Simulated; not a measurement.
# EuIO: the cost of one run

Program: an electronic-structure code. Level of theory: DFT PBE without U, plane waves, PAW, no spin–orbit coupling unless a run says so. These are calculated values, not measurements.

### Step 1. The structure to begin with

The structure is tetragonal, space group P4/nmm (No. 129). The conventional cell has a = 4.363 Å, b = 4.363 Å, c = 7.693 Å, α = 90.00°, β = 90.00°, γ = 90.00°. Eu (site symmetry 4mm) has 4 O at 2.70 Å and 5 I at 3.28 to 3.41 Å as nearest neighbours. O (site symmetry -4m2) is surrounded by 4 Eu at 2.70 Å. I (site symmetry 4mm) has 5 Eu at 3.28 to 3.41 Å as nearest neighbours.

Structure file:

```
Eu O I
1.0
     4.36338    0.00000    0.00000
     0.00000    4.36338    0.00000
     0.00000    0.00000    7.69271
Eu O I
2 2 2
Direct
  0.50000 0.00000 0.20580
  0.00000 0.50000 0.79420
  0.00000 0.00000 0.00000
  0.50000 0.50000 0.00000
  0.50000 0.00000 0.64970
  0.00000 0.50000 0.35030
```

Magnetic order typed: ferromagnetic.

An earlier series on this cell reached its lowest free state from «from atoms, symmetry kept, no search», perhaps among other starts.

### Step 2. Random orbitals: single harmonics, second filling

File input.yaml:

```yaml
crystal:
  lattice:
    - [4.36337581, 0.0, 0.0]
    - [0.0, 4.36337581, 0.0]
    - [0.0, 0.0, 7.69270587]
  atoms:
    - { symbol: Eu, position: [0.5, 0.0, 0.2058], spin: 4.0 }
    - { symbol: Eu, position: [0.0, 0.5, 0.7942], spin: 4.0 }
    - { symbol: O, position: [0.0, 0.0, 0.0] }
    - { symbol: O, position: [0.5, 0.5, 0.0] }
    - { symbol: I, position: [0.5, 0.0, 0.6497] }
    - { symbol: I, position: [0.0, 0.5, 0.3503] }
basis:
  ecutwfc: 420
  ecutrho_ratio: 4
kpoints:
  mp_grid: { grid: [4, 4, 3] }
hamiltonian:
  xc: pbe
  hubbard:
    sites:
      - { site: 0, l: f, u_eff: 0.0, starting_ns: [{ spin: up, occupation_matrix: s0up }, { spin: down, occupation_matrix: s0down }] }
      - { site: 1, l: f, u_eff: 0.0, starting_ns: [{ spin: up, occupation_matrix: s1up }, { spin: down, occupation_matrix: s1down }] }
    occupation_matrices:
      s0up:
        matrix:
          - [0.02, 0.0, 0.0, 0.0, 0.0, 0.0, 0.0]
          - [0.0, 0.97, 0.0, 0.0, 0.0, 0.0, 0.0]
          - [0.0, 0.0, 0.02, 0.0, 0.0, 0.0, 0.0]
          - [0.0, 0.0, 0.0, 0.97, 0.0, 0.0, 0.0]
          - [0.0, 0.0, 0.0, 0.0, 0.97, 0.0, 0.0]
          - [0.0, 0.0, 0.0, 0.0, 0.0, 0.97, 0.0]
          - [0.0, 0.0, 0.0, 0.0, 0.0, 0.0, 0.97]
      s0down:
        matrix:
          - [0.02, 0.0, 0.0, 0.0, 0.0, 0.0, 0.0]
          - [0.0, 0.02, 0.0, 0.0, 0.0, 0.0, 0.0]
          - [0.0, 0.0, 0.97, 0.0, 0.0, 0.0, 0.0]
          - [0.0, 0.0, 0.0, 0.02, 0.0, 0.0, 0.0]
          - [0.0, 0.0, 0.0, 0.0, 0.02, 0.0, 0.0]
          - [0.0, 0.0, 0.0, 0.0, 0.0, 0.02, 0.0]
          - [0.0, 0.0, 0.0, 0.0, 0.0, 0.0, 0.02]
      s1up:
        matrix:
          - [0.97, 0.0, 0.0, 0.0, 0.0, 0.0, 0.0]
          - [0.0, 0.97, 0.0, 0.0, 0.0, 0.0, 0.0]
          - [0.0, 0.0, 0.02, 0.0, 0.0, 0.0, 0.0]
          - [0.0, 0.0, 0.0, 0.97, 0.0, 0.0, 0.0]
          - [0.0, 0.0, 0.0, 0.0, 0.97, 0.0, 0.0]
          - [0.0, 0.0, 0.0, 0.0, 0.0, 0.97, 0.0]
          - [0.0, 0.0, 0.0, 0.0, 0.0, 0.0, 0.02]
      s1down:
        matrix:
          - [0.02, 0.0, 0.0, 0.0, 0.0, 0.0, 0.0]
          - [0.0, 0.02, 0.0, 0.0, 0.0, 0.0, 0.0]
          - [0.0, 0.0, 0.02, 0.0, 0.0, 0.0, 0.0]
          - [0.0, 0.0, 0.0, 0.02, 0.0, 0.0, 0.0]
          - [0.0, 0.0, 0.0, 0.0, 0.02, 0.0, 0.0]
          - [0.0, 0.0, 0.0, 0.0, 0.0, 0.97, 0.0]
          - [0.0, 0.0, 0.0, 0.0, 0.0, 0.0, 0.02]
    ns_hold: { iters: 5 }
scf:
  occupations: { method: gaussian, width: 0.05 }
  lower_state_search: "off"
  max_iter: 150
output:
  forces: true
  stress: true
  eigenvalues: true
  populations: true
  hubbard: { sites: [{ site: 0, l: f }, { site: 1, l: f }] }
magnetization:
  spin_polarized: true
```

The typed matrices put 0.97 on the chosen orbitals and 0.02 on the others, and are held for 5 cycles.

Run with:

```
> dft run input.yaml --threads 4 --pin off --max-ram 6144MiB --backend cpu --events-out ev --progress --plain --runs-dir out
```

**Question.** How long does this run take on 4 threads of Arm Neoverse V1, shared host, and how much memory does it need?

About 65 s, with a peak of 0.67 GiB.
